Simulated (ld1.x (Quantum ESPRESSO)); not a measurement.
# An ultrasoft potential for Tm, from input to tests

Aim: build the potential from the settings below, then test how well it stands in for the atom: other configurations, scattering, ghost states and the plane-wave cutoff that it needs.

Program: ld1.x (Quantum ESPRESSO) 7.5. Reference atom: PBEsol, scalar-relativistic, spherical and spin-unpolarised. All values are calculated.

### Step 1. Settings

Typed settings, in words:

```json
{
 "element": "thulium (Tm, Z = 69)",
 "type": "ultrasoft",
 "frozen core": "[Kr] 4d10",
 "valence charge": "23",
 "reference configuration": "4f13 5s2 5p6 5d0 6s2 6p0",
 "partial waves": "5s (bound): rcut 1.70, rcutus 2.00 bohr; 6s (bound): rcut 1.70, rcutus 2.00 bohr; 5p (bound): rcut 2.10, rcutus 2.50 bohr; 6p (bound, empty): rcut 2.10, rcutus 2.50 bohr; 5d (bound, empty): rcut 2.70, rcutus 3.25 bohr; 5d channel at 1.2 Ry: rcut 2.70, rcutus 3.25 bohr; 4f (bound): rcut 1.10, rcutus 1.45 bohr; 4f channel at 4.65 Ry: rcut 1.10, rcutus 1.45 bohr",
 "local potential": "all-electron potential smoothed inside 2.10 bohr (lloc = -1)",
 "core correction": "a·sin(br)/r model core, default radius (core density twice the valence density)",
 "augmentation charge": "PSQ, radius 1.10 bohr"
}
```

### Step 2. Generation

The input, Tm.in:

```
 &input
   title='Tm', zed=69., rel=1, dft='PBESOL', iswitch=3,
   config='[Xe] 4f13 5d0 6s2 6p0',
   nld=4, rlderiv=3.55, eminld=-6.0, emaxld=5.0, deld=0.02
 /
 &inputp
   pseudotype=3, tm=.true., lloc=-1, rcloc=2.10,
   nlcc=.true.,
   which_augfun='PSQ', rmatch_augfun=1.10,
   file_pseudopw='Tm.UPF', file_wfcaegen='ae.wfc', file_wfcncgen='nc.wfc', file_beta='beta', file_chi='chi', file_wfcusgen='us.wfc'
 /
8
5S  1  0   2.00   0.00  1.70  2.00  0.0
6S  2  0   2.00   0.00  1.70  2.00  0.0
5P  2  1   6.00   0.00  2.10  2.50  0.0
6P  3  1   0.00   0.00  2.10  2.50  0.0
5D  3  2   0.00   0.00  2.70  3.25  0.0
5D  3  2   0.00   1.20  2.70  3.25  0.0
4F  4  3  13.00   0.00  1.10  1.45  0.0
4F  4  3   0.00   4.65  1.10  1.45  0.0
 &test
   configts(1)='4f13 5s2 5p6 5d0 6s2 6p0'
 /
```

Launch:

```console
ld1.x < Tm.in > Tm.out
```

Output in Tm.out (without the banner and most projector matrices):

```text
     Program LD1 v.7.5
     --------------------------- All-electron run ----------------------------

     Tm
     scalar relativistic calculation

     atomic number is 69.00
     dft =PBESOL   lsd =0 sic =0 latt =0  beta=0.20 tr2=1.0E-14
     Exchange-correlation= PBESOL
                           (   1   4  10   8   0   0   0)
     mesh =1269 r(mesh) = 101.07810 a.u. xmin = -7.00 dx = 0.01250
     1 Ry =  13.60569312 eV, c = 137.03599908

     n l     nl                  e(Ry)          e(Ha)          e(eV)
     1 0     1S 1( 2.00)     -4356.1639     -2178.0819    -59268.6290
     2 0     2S 1( 2.00)      -734.9716      -367.4858     -9999.7985
     2 1     2P 1( 6.00)      -648.9680      -324.4840     -8829.6601
     3 0     3S 1( 2.00)      -165.1639       -82.5819     -2247.1691
     3 1     3P 1( 6.00)      -139.1267       -69.5634     -1892.9157
     4 0     4S 1( 2.00)       -32.5141       -16.2571      -442.3770
     4 1     4P 1( 6.00)       -23.9586       -11.9793      -325.9733
     3 2     3D 1(10.00)      -106.9820       -53.4910     -1455.5644
     5 0     5S 1( 2.00)        -3.9264        -1.9632       -53.4213
     5 1     5P 1( 6.00)        -1.9798        -0.9899       -26.9362
     4 2     4D 1(10.00)       -12.6034        -6.3017      -171.4787
     4 3     4F 1(13.00)        -0.2306        -0.1153        -3.1375
     5 2     5D 1( 0.00)        -0.0590        -0.0295        -0.8029
     6 0     6S 1( 2.00)        -0.2860        -0.1430        -3.8919
     6 1     6P 1( 0.00)        -0.0808        -0.0404        -1.0987

     final scf error:  2.8E-15 reached in  34 iterations

     Etot =  -27126.386792 Ry,  -13563.193396 Ha, -369073.294224 eV

     Ekin =   29486.387552 Ry,   14743.193776 Ha,  401182.740335 eV
     Encl =  -66686.233853 Ry,  -33343.116926 Ha, -907312.433327 eV
     Eh   =   10635.161712 Ry,    5317.580856 Ha,  144698.746561 eV
     Exc  =    -561.702202 Ry,    -280.851101 Ha,   -7642.347793 eV

     normalization and overlap integrals

     s(1S/1S) =  1.000000  <r> =   0.0200  <r2> =    0.0005  r(max) =   0.0126
     s(2S/2S) =  1.000000  <r> =   0.0849  <r2> =    0.0085  r(max) =   0.0718
     s(2P/2P) =  1.000000  <r> =   0.0754  <r2> =    0.0069  r(max) =   0.0588
     s(3S/3S) =  1.000000  <r> =   0.2210  <r2> =    0.0558  r(max) =   0.2026
     s(3P/3P) =  1.000000  <r> =   0.2204  <r2> =    0.0563  r(max) =   0.2001
     s(4S/4S) =  1.000000  <r> =   0.4979  <r2> =    0.2800  r(max) =   0.4623
     s(4P/4P) =  1.000000  <r> =   0.5286  <r2> =    0.3180  r(max) =   0.4860
     s(3D/3D) =  1.000000  <r> =   0.1999  <r2> =    0.0469  r(max) =   0.1638
     s(5S/5S) =  1.000000  <r> =   1.2301  <r2> =    1.7066  r(max) =   1.0952
     s(5P/5P) =  1.000000  <r> =   1.4734  <r2> =    2.4817  r(max) =   1.2566
     s(4D/4D) =  1.000000  <r> =   0.5718  <r2> =    0.3798  r(max) =   0.4983
     s(4F/4F) =  1.000001  <r> =   0.8111  <r2> =    0.9287  r(max) =   0.4983
     s(5D/5D) =  1.000000  <r> =   3.7196  <r2> =   18.3534  r(max) =   2.0978
     s(6S/6S) =  1.000000  <r> =   3.9540  <r2> =   17.8552  r(max) =   3.3314
     s(6P/6P) =  1.000000  <r> =   5.8078  <r2> =   39.2421  r(max) =   4.6688

     ------------------------ End of All-electron run ------------------------

     --------------------- Generating US pseudopotential ---------------------

      Generating local potential from pseudized AE potential:
      Matching radius rcloc =   2.1000

      Local pseudo, rcloc= 2.098 Estimated cut-off energy=     5.70 Ry

      Computing core charge for nlcc:

       r > 0.64 : true rho core
       r < 0.64 : rho core = a sin(br)/r    a=  80.40  b=   3.96

      Integrated core pseudo-charge :  18.84
      Wfc-us  5S rcutus= 1.995  Estimated cut-off energy=    13.83 Ry
      Wfc-us  6S rcutus= 1.995  Estimated cut-off energy=    27.86 Ry
      Wfc-us  5P rcutus= 2.499  Estimated cut-off energy=    13.77 Ry
      Wfc-us  6P rcutus= 2.499  Estimated cut-off energy=    25.70 Ry
      Wfc-us  5D rcutus= 3.290  Estimated cut-off energy=    10.43 Ry
      Wfc-us  5D rcutus= 3.290  Estimated cut-off energy=    19.90 Ry
      Wfc-us  4F rcutus= 1.442  Estimated cut-off energy=    76.79 Ry
      Wfc-us  4F rcutus= 1.442  Estimated cut-off energy=    69.34 Ry

     Q pseudized with Bessel functions
     Expected ecutrho=     501.4703 due to l1=  2   l2=  3

     ------------------- End of pseudopotential generation -------------------

     [... the all-electron block is printed once more ...]


     Computing logarithmic derivative in   3.56856
     Computing logarithmic derivative in   3.56856
     Computing the partial wave expansion
     R is outside the sphere for l=    0 j= 0.00
     R is outside the sphere for l=    0 j= 0.00
     R is outside the sphere for l=    1 j= 0.00
     R is outside the sphere for l=    1 j= 0.00
     R is outside the sphere for l=    2 j= 0.00
     R is outside the sphere for l=    2 j= 0.00
     R is outside the sphere for l=    3 j= 0.00
     R is outside the sphere for l=    3 j= 0.00

     ---------------------- Testing the pseudopotential ----------------------

     Tm
     scalar relativistic calculation

     atomic number is 69.00   valence charge is 23.00
     dft =PBESOL   lsd =0 sic =0 latt =0  beta=0.20 tr2=1.0E-14
     mesh =1269 r(mesh) = 101.07810 xmin = -7.00 dx = 0.01250

     n l     nl             e AE (Ry)        e PS (Ry)    De AE-PS (Ry)
     4 3     4F   1(13.00)       -0.23060       -0.23056       -0.00005
     1 0     5S   1( 2.00)       -3.92639       -3.92636       -0.00004
     2 1     5P   1( 6.00)       -1.97978       -1.97975       -0.00003
     3 2     5D   1( 0.00)       -0.05901       -0.05900       -0.00001
     2 0     6S   1( 2.00)       -0.28605       -0.28604       -0.00001
     3 1     6P   1( 0.00)       -0.08075       -0.08075       -0.00000

     eps = 7.8E-15  iter = 12

     Etot =  -27126.386792 Ry,  -13563.193396 Ha, -369073.294224 eV
     Etotps =  -496.796208 Ry,    -248.398104 Ha,   -6759.256754 eV

     Ekin =      71.653118 Ry,      35.826559 Ha,     974.890340 eV
     Encl =    -913.619308 Ry,    -456.809654 Ha,  -12430.423933 eV
     Ehrt =     418.721075 Ry,     209.360537 Ha,    5696.990448 eV
     Ecxc =    -119.651186 Ry,     -59.825593 Ha,   -1627.937316 eV
     (Ecc =     -61.685253 Ry,     -30.842626 Ha,    -839.270617 eV)
     Epseu=      46.100092 Ry,      23.050046 Ha,     627.223707 eV

     ---------------------- End of pseudopotential test ----------------------
```

It took 3.2 s on 1 thread of Neoverse-V1, shared host. (Generation and the later configuration tests together.)

Partial waves on a coarse radial grid (AE all-electron, PS pseudo):

```
r (bohr)    6p AE    6p PS
   0.163  -0.0655  -0.0264
   0.325   0.0677  -0.0982
   0.488   0.0805  -0.1976
   0.650  -0.0166  -0.2983
   0.813  -0.1101  -0.3767
   0.975  -0.1619  -0.4138
   1.138  -0.1736  -0.4026
   1.300  -0.1554  -0.3477
   1.463  -0.1180  -0.2618
   1.625  -0.0702  -0.1632
   1.788  -0.0173  -0.0667
   1.950   0.0363   0.0162
   2.113   0.0889   0.0837
   2.275   0.1383   0.1378
   2.438   0.1846   0.1846
   2.600   0.2267   0.2267
   2.763   0.2651   0.2651
   2.925   0.2993   0.2993
   3.088   0.3299   0.3299
   3.250   0.3566   0.3566
   3.413   0.3797   0.3797
   3.575   0.3993   0.3993
   3.738   0.4156   0.4156
   3.900   0.4287   0.4287
   4.063   0.4389   0.4389
   4.225   0.4463   0.4463
```

[end of part 1 of 2]
